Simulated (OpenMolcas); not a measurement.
# C10H18 (decalin): BLYP/6-31G

What is the vertical electron affinity of C10H18 (decalin) at BLYP/6-31G? 

The results are computed with OpenMolcas 26.06.

## Step 1: The structure to begin with

C10H18: 28 atoms, total charge 0, spin state singlet. SMILES: `C1CCC2CCCCC2C1`. The shape is that of a GFN2-xTB optimisation.

Some bond lengths: C1–C2 1.533 Å, C2–C3 1.536 Å, C3–C4 1.528 Å, C4–C5 1.532 Å, C5–C6 1.523 Å, C6–C7 1.523 Å, C7–C8 1.523 Å, C4–C9 1.539 Å, C8–C9 1.532 Å, C1–C10 1.525 Å, C9–C10 1.542 Å, C1–H11 1.092 Å, C1–H12 1.092 Å, C2–H13 1.092 Å, C2–H14 1.092 Å, C3–H15 1.089 Å. Some angles: C1–C2–C3 111.8°, C2–C1–C10 110.7°, C2–C3–C4 110.0°, C3–C4–C5 113.9°, C3–C4–C9 109.4°, C5–C4–C9 111.9°, C4–C5–C6 113.3°, C5–C6–C7 109.4°, C6–C7–C8 109.5°, C7–C8–C9 112.4°.

## Step 2: A single-point energy at BLYP/6-31G

Input file job.inp:

```
* C10H18 Kohn-Sham DFT
&GATEWAY
BasLib
$CurrDir
Coord
28
angstrom
C        2.519460       0.028930       0.550670
C        1.941520       1.441650       0.695400
C        0.416410       1.454650       0.510810
C       -0.166760       0.092090       0.882320
C       -1.686770       0.099140       1.070650
C       -2.455250       0.194870      -0.241290
C       -2.060590      -0.965260      -1.146030
C       -0.566070      -0.898910      -1.433340
C        0.278070      -0.953410      -0.155520
C        1.764220      -0.756080      -0.516410
H        3.575970       0.092010       0.281940
H        2.460210      -0.503270       1.501810
H        2.199490       1.829740       1.682460
H        2.400230       2.101530      -0.043250
H        0.168550       1.687520      -0.524160
H       -0.024510       2.234790       1.133680
H        0.261110      -0.185400       1.852480
H       -1.961910       0.927940       1.727380
H       -1.977060      -0.828280       1.572170
H       -2.230750       1.140650      -0.737930
H       -3.528370       0.170580      -0.039860
H       -2.619320      -0.922990      -2.083720
H       -2.302210      -1.910210      -0.653560
H       -0.357110       0.029980      -1.968730
H       -0.271570      -1.725040      -2.084900
H        0.143190      -1.943830       0.293950
H        1.839290      -0.207170      -1.457710
H        2.240540      -1.726220      -0.669290
Basis
6-31G
Group
NoSym
&SEWARD
GridInput
Grid=Coarse
End of Grid
&SCF
KSDFT
BLYP
PrOrbitals
0
```

The basis set 6-31G is read from a file made from the Basis Set Exchange's data (not shown).

The run is started by

```bash
export MOLCAS_MEM=1860
pymolcas job.inp > job.log
```

Output, shortened:

```text
--- Start Module: gateway ---
[...]
--- Stop Module: gateway /rc=_RC_ALL_IS_WELL_ ---
--- Start Module: seward ---
[...]
      Basis functions          126
--- Stop Module: seward /rc=_RC_ALL_IS_WELL_ ---
[...]
--- Start Module: scf ---
[...]
       Convergence after  12 Iterations
[...]
::    Total KS-DFT energy                            -391.5561359776
[...]
      Total spin, S                                     0.0000000000
[...]
      Total electronic charge=   78.000000
      Total            charge=   -0.000000
[...]
      Dipole Moment (debye):
      Origin of the operator (angstrom)=   -0.0013   -0.0209    0.0173
                   X=  6.6619E-02               Y= -4.1820E-02               Z=  2.9800E-02           Total=  8.4113E-02
      Quadrupole Moment (debye*angstrom):
[...]
--- Stop Module: scf /rc=_RC_ALL_IS_WELL_ ---
[...]
```

Run time: 23 s. Hardware: 1 thread of Arm Neoverse V1, shared host; peak memory 0.85 GiB.

## Step 3: The doublet anion at the same level

Input file job.input:

```
* C10H18 Kohn-Sham DFT

&GATEWAY
 BasLib=$CurrDir
 Coord
 28
 angstrom
 C        2.519460       0.028930       0.550670
 C        1.941520       1.441650       0.695400
 C        0.416410       1.454650       0.510810
 C       -0.166760       0.092090       0.882320
 C       -1.686770       0.099140       1.070650
 C       -2.455250       0.194870      -0.241290
 C       -2.060590      -0.965260      -1.146030
 C       -0.566070      -0.898910      -1.433340
 C        0.278070      -0.953410      -0.155520
 C        1.764220      -0.756080      -0.516410
 H        3.575970       0.092010       0.281940
 H        2.460210      -0.503270       1.501810
 H        2.199490       1.829740       1.682460
 H        2.400230       2.101530      -0.043250
 H        0.168550       1.687520      -0.524160
 H       -0.024510       2.234790       1.133680
 H        0.261110      -0.185400       1.852480
 H       -1.961910       0.927940       1.727380
 H       -1.977060      -0.828280       1.572170
 H       -2.230750       1.140650      -0.737930
 H       -3.528370       0.170580      -0.039860
 H       -2.619320      -0.922990      -2.083720
 H       -2.302210      -1.910210      -0.653560
 H       -0.357110       0.029980      -1.968730
 H       -0.271570      -1.725040      -2.084900
 H        0.143190      -1.943830       0.293950
 H        1.839290      -0.207170      -1.457710
 H        2.240540      -1.726220      -0.669290
 Basis=6-31G
 Group=NoSym

&SEWARD
 GridInput
 Grid=Coarse
 End of Grid

&SCF
 UHF
 Charge=-1
 Spin=2
 KSDFT=BLYP
 PrOrbitals=0
```

The basis set 6-31G is read from a file made from the Basis Set Exchange's data (not shown).

The run is started by

```bash
export MOLCAS_MEM=1860
pymolcas job.input > job.log
```

Output, shortened:

```text
--- Start Module: gateway ---
[...]
--- Stop Module: gateway /rc=_RC_ALL_IS_WELL_ ---
--- Start Module: seward ---
[...]
      Basis functions          126
--- Stop Module: seward /rc=_RC_ALL_IS_WELL_ ---
[...]
--- Start Module: scf ---
[...]
       Convergence after  20 Iterations
[...]
::    Total KS-DFT energy                            -391.4257878201
[...]
      Total spin, S                                     0.5001654372
[...]
      Total electronic charge=   79.000000
      Total            charge=   -1.000000
[...]
      Dipole Moment (debye):
      Origin of the operator (angstrom)=   -0.0013   -0.0209    0.0173
                   X= -3.4381E-01               Y=  1.0888E-01               Z= -5.4791E-01           Total=  6.5595E-01
      Center of Charge (angstrom)
[...]
--- Stop Module: scf /rc=_RC_ALL_IS_WELL_ ---
[...]
```

It took 38 s on 1 thread of Arm Neoverse V1, shared host; peak memory 0.85 GiB.

## Step 4: Results

Level: BLYP/6-31G.

```
                                         quantity          value
                     singlet C10H18: total energy  -391.55614 Eh
                    singlet C10H18: dipole moment         0.08 D
                      singlet C10H18: HOMO energy       -6.23 eV
                      singlet C10H18: LUMO energy        1.59 eV
                    singlet C10H18: HOMO–LUMO gap        7.82 eV
                      doublet anion: total energy  -391.42579 Eh
doublet anion: HOMO energy (highest over α and β)        5.49 eV
 doublet anion: LUMO energy (lowest over α and β)        5.68 eV
                              doublet anion: ⟨S²⟩          0.750
vertical electron affinity (to the doublet anion)      -3.547 eV
```

**Reading.** The anion lies 3.55 eV (342 kJ/mol) above the neutral: the electron isn't bound at this level, and such a value depends on the basis. Without diffuse functions anions come out too high. The HOMO of this anion lies above zero, so its frontier levels hang on the basis. The HOMO (doublet anion) lies at positive energy, 5.49 eV, as semi-local functionals often give for anions: either the electron is unbound or self-interaction and a compact basis push the level up; values depend on the basis.
